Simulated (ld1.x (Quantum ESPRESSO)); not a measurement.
**An ultrasoft potential for boron, from input to tests**

Task: generate the file, and judge it by its errors in other configurations, its logarithmic derivatives, its ghosts and its cutoff.

The numbers are computed with ld1.x (Quantum ESPRESSO) 7.5 (PBEsol, scalar-relativistic, spin-unpolarised reference atom).

## (1) The design

Typed settings, in words:

| Property | Result |
| --- | --- |
| element | boron (B, Z = 5) |
| type | ultrasoft |
| frozen core | [He] |
| valence charge | 3 |
| reference configuration | 2s2 2p1 |
| partial waves | 2s (bound): rcut 1.22, rcutus 1.64 bohr; 2s channel at 2.25 Ry: rcut 1.22, rcutus 1.64 bohr; 2p (bound): rcut 2.76, rcutus 3.40 bohr; 2p channel at 0.75 Ry: rcut 2.76, rcutus 3.40 bohr |
| local potential | all-electron potential smoothed inside 2.56 bohr (lloc = -1) |
| core correction | not asked for |
| augmentation charge | PSQ, radius 0.96 bohr |

The outer shells as boxes (Hund's rule for the drawing; the calculation is spin-unpolarised):

```
[He] core
2s [↑↓]
2p [↑ ][  ][  ]
```

## (2) Generating the potential

File B.in:

```
 &input
   title='B', zed=5., rel=1, dft='PBESOL', iswitch=3,
   config='[He] 2s2 2p1',
   nld=2, rlderiv=3.70, eminld=-3.0, emaxld=5.0, deld=0.02
 /
 &inputp
   pseudotype=3, tm=.true., lloc=-1, rcloc=2.56,
   nlcc=.false.,
   which_augfun='PSQ', rmatch_augfun=0.96,
   file_pseudopw='B.UPF', file_wfcaegen='ae.wfc', file_wfcncgen='nc.wfc', file_beta='beta', file_chi='chi', file_wfcusgen='us.wfc'
 /
4
2S  1  0   2.00   0.00  1.22  1.64  0.0
2S  1  0   0.00   2.25  1.22  1.64  0.0
2P  2  1   1.00   0.00  2.76  3.40  0.0
2P  2  1   0.00   0.75  2.76  3.40  0.0
 &test
   configts(1)='2s2 2p1'
 /
```

On the command line:

```
ld1.x < B.in > B.out
```

Output in B.out (without the banner and most projector matrices):

```text
     Program LD1 v.7.5
     --------------------------- All-electron run ----------------------------

     B
     scalar relativistic calculation

     atomic number is  5.00
     dft =PBESOL   lsd =0 sic =0 latt =0  beta=0.20 tr2=1.0E-14
     Exchange-correlation= PBESOL
                           (   1   4  10   8   0   0   0)
     mesh =1059 r(mesh) = 101.04461 a.u. xmin = -7.00 dx = 0.01250
     1 Ry =  13.60569312 eV, c = 137.03599908

     n l     nl                  e(Ry)          e(Ha)          e(eV)
     1 0     1S 1( 2.00)       -13.1966        -6.5983      -179.5488
     2 0     2S 1( 2.00)        -0.6880        -0.3440        -9.3611
     2 1     2P 1( 1.00)        -0.2613        -0.1307        -3.5553

     final scf error:  5.9E-15 reached in  38 iterations

     Etot =     -48.939619 Ry,     -24.469810 Ha,    -665.857443 eV

     Ekin =      48.734958 Ry,      24.367479 Ha,     663.072881 eV
     Encl =    -113.420501 Ry,     -56.710251 Ha,   -1543.164533 eV
     Eh   =      23.055873 Ry,      11.527936 Ha,     313.691127 eV
     Exc  =      -7.309949 Ry,      -3.654974 Ha,     -99.456918 eV

     normalization and overlap integrals

     s(1S/1S) =  1.000000  <r> =   0.3303  <r2> =    0.1482  r(max) =   0.2103
     s(2S/2S) =  1.000000  <r> =   1.9587  <r2> =    4.6280  r(max) =   1.5152
     s(2P/2P) =  1.000000  <r> =   2.3021  <r2> =    6.8779  r(max) =   1.5929

     ------------------------ End of All-electron run ------------------------

     --------------------- Generating US pseudopotential ---------------------

      Generating local potential from pseudized AE potential:
      Matching radius rcloc =   2.5600

      Local pseudo, rcloc= 2.561 Estimated cut-off energy=     3.70 Ry
      Wfc-us  2S rcutus= 1.633  Estimated cut-off energy=    16.91 Ry
      Wfc-us  2S rcutus= 1.633  Estimated cut-off energy=    26.05 Ry
      Wfc-us  2P rcutus= 3.372  Estimated cut-off energy=     7.07 Ry
      Wfc-us  2P rcutus= 3.372  Estimated cut-off energy=    14.67 Ry

     Q pseudized with Bessel functions
     Expected ecutrho=     269.3193 due to l1=  1   l2=  1

     ------------------- End of pseudopotential generation -------------------

     [... the all-electron block is printed once more ...]


     Computing logarithmic derivative in   3.70370
     Computing logarithmic derivative in   3.70370
     Computing the partial wave expansion
     R is outside the sphere for l=    0 j= 0.00
     R is outside the sphere for l=    0 j= 0.00
     R is outside the sphere for l=    1 j= 0.00
     R is outside the sphere for l=    1 j= 0.00

     ---------------------- Testing the pseudopotential ----------------------

     B
     scalar relativistic calculation

     atomic number is  5.00   valence charge is  3.00
     dft =PBESOL   lsd =0 sic =0 latt =0  beta=0.20 tr2=1.0E-14
     mesh =1059 r(mesh) = 101.04461 xmin = -7.00 dx = 0.01250

     n l     nl             e AE (Ry)        e PS (Ry)    De AE-PS (Ry)
     1 0     2S   1( 2.00)       -0.68803       -0.68803        0.00000
     2 1     2P   1( 1.00)       -0.26131       -0.26131        0.00000

     eps = 1.7E-15  iter =  3

     Etot =     -48.939619 Ry,     -24.469810 Ha,    -665.857443 eV
     Etotps =    -5.152859 Ry,      -2.576430 Ha,     -70.108223 eV

     Ekin =       1.752627 Ry,       0.876314 Ha,      23.845712 eV
     Encl =      -9.531584 Ry,      -4.765792 Ha,    -129.683802 eV
     Ehrt =       3.981929 Ry,       1.990964 Ha,      54.176898 eV
     Ecxc =      -1.566311 Ry,      -0.783156 Ha,     -21.310748 eV
     Epseu=       0.210479 Ry,       0.105240 Ha,       2.863718 eV

     ---------------------- End of pseudopotential test ----------------------
```

Run time: 0.65 s. Hardware: 1 thread of Neoverse-V2, shared host. This counts the later configuration tests of the new file too.

Partial waves on a coarse radial grid (AE all-electron, PS pseudo):

```
r (bohr)   2p AE   2p PS    2s AE   2s PS
   0.170  0.0666  0.0091  -0.3057  0.1400
   0.340  0.1876  0.0356  -0.1694  0.2737
   0.510  0.3078  0.0776   0.0684  0.3958
   0.680  0.4098  0.1320   0.2936  0.5017
   0.850  0.4906  0.1949   0.4724  0.5887
   1.020  0.5512  0.2619   0.6004  0.6553
   1.190  0.5920  0.3285   0.6811  0.7013
   1.360  0.6158  0.3904   0.7228  0.7273
   1.530  0.6254  0.4442   0.7341  0.7343
   1.700  0.6238  0.4869   0.7231  0.7231
   1.870  0.6136  0.5171   0.6965  0.6965
   2.040  0.5970  0.5341   0.6596  0.6596
   2.210  0.5756  0.5385   0.6164  0.6164
   2.380  0.5511  0.5318   0.5700  0.5700
   2.550  0.5244  0.5160   0.5226  0.5226
   2.720  0.4965  0.4939   0.4758  0.4758
   2.890  0.4681  0.4677   0.4306  0.4306
   3.060  0.4397  0.4398   0.3879  0.3879
   3.230  0.4119  0.4119   0.3479  0.3479
   3.400  0.3848  0.3848   0.3109  0.3109
   3.570  0.3588  0.3588   0.2771  0.2771
   3.740  0.3339  0.3339   0.2463  0.2463
   3.910  0.3104  0.3104   0.2185  0.2185
   4.080  0.2881  0.2881   0.1934  0.1934
   4.250  0.2672  0.2672   0.1710  0.1710
   4.420  0.2476  0.2476   0.1510  0.1510
```

## (3) Transferability test

File B.test.in:

```
 &input
   title='B', zed=5., rel=1, dft='PBESOL', iswitch=2,
   config='[He] 2s2 2p1'
 /
 &test
   file_pseudo='B.UPF', nconf=8,
   configts(1)='2s2 2p1',
   configts(2)='2s2 2p0',
   configts(3)='2s1 2p0',
   configts(4)='2s2 2p0.5',
   configts(5)='2s2 2p1.3',
   configts(6)='2s0 2p3',
   configts(7)='2s1 2p2',
   configts(8)='2s1 2p1'
 /
```

On the command line:

```
ld1.x < B.test.in > B.test.out
```

B.test.out, the pseudopotential blocks, each with the warnings that came before it:

```text
     ---------------------- Testing the pseudopotential ----------------------

     B
     scalar relativistic calculation

     atomic number is  5.00   valence charge is  3.00
     dft =PBESOL   lsd =0 sic =0 latt =0  beta=0.20 tr2=1.0E-14
     mesh =1059 r(mesh) = 101.04461 xmin = -7.00 dx = 0.01250

     n l     nl             e AE (Ry)        e PS (Ry)    De AE-PS (Ry)
     1 0     2S   1( 2.00)       -0.68803       -0.68803        0.00000
     2 1     2P   1( 1.00)       -0.26131       -0.26131        0.00000

     eps = 5.7E-15  iter =  3

     Etot =     -48.939619 Ry,     -24.469810 Ha,    -665.857443 eV
     Etotps =    -5.152859 Ry,      -2.576430 Ha,     -70.108222 eV

     Ekin =       1.752627 Ry,       0.876314 Ha,      23.845712 eV
     Encl =      -9.531584 Ry,      -4.765792 Ha,    -129.683802 eV
     Ehrt =       3.981929 Ry,       1.990964 Ha,      54.176897 eV
     Ecxc =      -1.566311 Ry,      -0.783156 Ha,     -21.310748 eV
     Epseu=       0.210479 Ry,       0.105240 Ha,       2.863718 eV

     ---------------------- End of pseudopotential test ----------------------

     ---------------------- Testing the pseudopotential ----------------------

     B
     scalar relativistic calculation

     atomic number is  5.00   valence charge is  3.00
     dft =PBESOL   lsd =0 sic =0 latt =0  beta=0.20 tr2=1.0E-14
     mesh =1059 r(mesh) = 101.04461 xmin = -7.00 dx = 0.01250

     n l     nl             e AE (Ry)        e PS (Ry)    De AE-PS (Ry)
     1 0     2S   1( 2.00)       -1.42426       -1.42328       -0.00097
     2 1     2P   1( 0.00)       -0.97362       -0.95970       -0.01393  !

     eps = 6.5E-15  iter = 20

     Etot =     -48.341382 Ry,     -24.170691 Ha,    -657.718009 eV
     Etotps =    -4.557200 Ry,      -2.278600 Ha,     -62.003864 eV
     dEtot_ae =       0.598237 Ry
     dEtot_ps =       0.595659 Ry,   Delta E=       0.002578 Ry

     Ekin =       1.468842 Ry,       0.734421 Ha,      19.984610 eV
     Encl =      -6.886317 Ry,      -3.443158 Ha,     -93.693113 eV
     Ehrt =       2.021604 Ry,       1.010802 Ha,      27.505321 eV
     Ecxc =      -1.061235 Ry,      -0.530617 Ha,     -14.438833 eV
     Epseu=      -0.100094 Ry,      -0.050047 Ha,      -1.361849 eV

     ---------------------- End of pseudopotential test ----------------------

     Warning: n=2, l=1 expected 0 nodes, found 1
     ---------------------- Testing the pseudopotential ----------------------

     B
     scalar relativistic calculation

     atomic number is  5.00   valence charge is  3.00
     dft =PBESOL   lsd =0 sic =0 latt =0  beta=0.20 tr2=1.0E-14
     mesh =1059 r(mesh) = 101.04461 xmin = -7.00 dx = 0.01250

     n l     nl             e AE (Ry)        e PS (Ry)    De AE-PS (Ry)
     1 0     2S   1( 1.00)       -2.29896       -2.29304       -0.00592  !
     2 1     2P   1( 0.00)       -1.85728       -1.81088       -0.04640  !

     eps = 8.7E-15  iter = 15

     Etot =     -46.484682 Ry,     -23.242341 Ha,    -632.456312 eV
     Etotps =    -2.703404 Ry,      -1.351702 Ha,     -36.781691 eV
     dEtot_ae =       2.454938 Ry
     dEtot_ps =       2.449455 Ry,   Delta E=       0.005483 Ry

     Ekin =       0.884163 Ry,       0.442081 Ha,      12.029648 eV
     Encl =      -3.605206 Ry,      -1.802603 Ha,     -49.051329 eV
     Ehrt =       0.544506 Ry,       0.272253 Ha,       7.408381 eV
     Ecxc =      -0.466564 Ry,      -0.233282 Ha,      -6.347930 eV
     Epseu=      -0.060303 Ry,      -0.030151 Ha,      -0.820461 eV

     ---------------------- End of pseudopotential test ----------------------

     ---------------------- Testing the pseudopotential ----------------------

     B
     scalar relativistic calculation

     atomic number is  5.00   valence charge is  3.00
     dft =PBESOL   lsd =0 sic =0 latt =0  beta=0.20 tr2=1.0E-14
     mesh =1059 r(mesh) = 101.04461 xmin = -7.00 dx = 0.01250

     n l     nl             e AE (Ry)        e PS (Ry)    De AE-PS (Ry)
     1 0     2S   1( 2.00)       -1.03096       -1.03141        0.00046
     2 1     2P   1( 0.50)       -0.58868       -0.58797       -0.00071

     eps = 4.9E-15  iter = 17

     Etot =     -48.729751 Ry,     -24.364876 Ha,    -663.002041 eV
     Etotps =    -4.943117 Ry,      -2.471559 Ha,     -67.254533 eV
     dEtot_ae =       0.209868 Ry
     dEtot_ps =       0.209742 Ry,   Delta E=       0.000126 Ry

     Ekin =       1.690284 Ry,       0.845142 Ha,      22.997486 eV
     Encl =      -8.316811 Ry,      -4.158405 Ha,    -113.155977 eV
     Ehrt =       2.980438 Ry,       1.490219 Ha,      40.550930 eV
     Ecxc =      -1.330225 Ry,      -0.665113 Ha,     -18.098634 eV
     Epseu=       0.033196 Ry,       0.016598 Ha,       0.451661 eV

     ---------------------- End of pseudopotential test ----------------------

     ---------------------- Testing the pseudopotential ----------------------

     B
     scalar relativistic calculation

     atomic number is  5.00   valence charge is  3.00
     dft =PBESOL   lsd =0 sic =0 latt =0  beta=0.20 tr2=1.0E-14
     mesh =1059 r(mesh) = 101.04461 xmin = -7.00 dx = 0.01250

     n l     nl             e AE (Ry)        e PS (Ry)    De AE-PS (Ry)
     1 0     2S   1( 2.00)       -0.51340       -0.51396        0.00056
     2 1     2P   1( 1.30)       -0.09855       -0.10002        0.00147

     eps = 6.8E-15  iter = 13

     Etot =     -48.992867 Ry,     -24.496434 Ha,    -666.581914 eV
     Etotps =    -5.206259 Ry,      -2.603130 Ha,     -70.834763 eV
     dEtot_ae =      -0.053248 Ry
     dEtot_ps =      -0.053400 Ry,   Delta E=       0.000152 Ry

     Ekin =       1.743573 Ry,       0.871787 Ha,      23.722521 eV
     Encl =     -10.120706 Ry,      -5.060353 Ha,    -137.699215 eV
     Ehrt =       4.549687 Ry,       2.274844 Ha,      61.901650 eV
     Ecxc =      -1.678651 Ry,      -0.839326 Ha,     -22.839215 eV
     Epseu=       0.299837 Ry,       0.149919 Ha,       4.079495 eV

     ---------------------- End of pseudopotential test ----------------------
```

3 tests gave no usable energy difference (2s0 2p3; 2s1 2p2; 2s1 2p1); the test run stopped with "negative rho".

The tests as a table, with energies relative to 2s2 2p1. A star marks tests that logged a warning.

```tsv
valence configuration	charge	ΔE all-electron (eV)	error AE − PS (meV)
2s2 2p0	+1	8.139	+35
2s1 2p0 *	+2	33.401	+75
2s2 2p0.5	+0.5	2.855	+1.7
2s2 2p1.3	-0.3	-0.724	+2.1
```

## (4) Does it scatter like the atom?

Taken from the files of the generation run. The phase is arctan(r·u′/u) with u = r·R, unwrapped, with energies in Ry. A pole is an energy at which the radial function vanishes at the test radius. The pseudo phase is shifted by a multiple of π to meet the all-electron one at the reference energy. Levels narrower than the energy grid can be missing from the poles. The last column is the largest difference on the grid between −1 and +1 Ry.

| channel | radius (bohr) | reference (Ry) | poles AE | poles PS | window around the reference with phases within 0.05 rad (Ry) | largest difference near zero (rad) |
| --- | --- | --- | --- | --- | --- | --- |
| s | 3.70 | -0.69 | -0.58, 2.11 | -0.58, 2.11 | below 3.9 | 0.003 |
| p | 3.70 | -0.26 | -0.10, 2.17 | -0.10, 2.02 | below 2.4 | 0.004 |

Phases (rad) along the scan:

```
E (Ry)    p AE    p PS    s AE    s PS
 -3.00   1.411   1.411   1.406   1.406
 -2.52   1.396   1.395   1.388   1.388
 -2.04   1.375   1.373   1.363   1.363
 -1.56   1.342   1.341   1.319   1.319
 -1.08   1.283   1.281   1.197   1.197
 -0.60   1.089   1.086  -1.532  -1.532
 -0.12  -1.532  -1.534  -1.866  -1.866
  0.36  -1.926  -1.928  -2.245  -2.246
  0.84  -2.939  -2.941  -3.898  -3.901
  1.32  -4.392  -4.409  -4.505  -4.505
  1.80  -4.629  -4.653  -4.657  -4.657
  2.28  -4.731  -4.772  -4.739  -4.739
  2.76  -4.815  -4.909  -4.810  -4.810
  3.24  -4.944  -5.345  -4.911  -4.912
  3.72  -5.473  -7.235  -5.194  -5.207
  4.20  -7.382  -7.628  -6.945  -7.017
  4.68  -7.685  -7.733  -7.600  -7.617
```

## (5) Cutoff and ghost test in a Bessel basis

This step uses the generator's waves and projectors in a separate script. Basis: spherical Bessel functions vanishing at 20 bohr, q² up to the cutoff; potential fixed at the reference.

All-electron valence levels (Ry): 2s -0.6880, 2p -0.2613. The lowest levels of each channel (Ry) by cutoff; the last column sums, over occupied levels, occupation times the distance from the level at 400 Ry. A positive value is a state of the box, at any cutoff.

```
cutoff (Ry)     s #1     p #1    d #1    f #1  Σ f·Δε (mRy)
          6  -0.6876  -0.2611  0.0670  0.1132           1.2
          8  -0.6879  -0.2612  0.0670  0.1132           0.3
         10  -0.6879  -0.2613  0.0670  0.1132           0.3
         12  -0.6880  -0.2613  0.0670  0.1132           0.2
        400  -0.6881  -0.2613  0.0670  0.1132           0.0
```

The sum stays within 10 mRy from 6 Ry or less and within 1 mRy from 8 Ry. The sum leaves out empty levels, which can need more. Ghost test: no level below the all-electron spectrum of its channel (s, p, d, f tested).

## (6) What came out

| quantity | value |
| --- | --- |
| cutoffs for 10 and 1 mRy, occupied levels | 6 Ry or less and 8 Ry |
| bound ghosts | none found |
| largest test error (AE − PS) | +75 meV, for 2s1 2p0 (this test logged a warning) (3 tests unsolved) |
| largest phase difference near zero energy, channels read | 0.004 rad |
| lowest eigenvalue of the overlap (Bessel basis) | 0.254 (p) |
| density cutoff estimated by the generator | 269 Ry |

**Reading.** By total energies transferability is fair where solved: the largest error is 75 meV on 33.4 eV, for 2s1 2p0. The test run broke off, so the later configurations were never tried; the verdict rests on few tests. It counts as soft on the atom at that tolerance, with 6 Ry or less needed at the looser tolerance. It is free of bound ghosts as far as tested. Near zero energy the phases of the channels with partial waves agree within 0.004 rad.
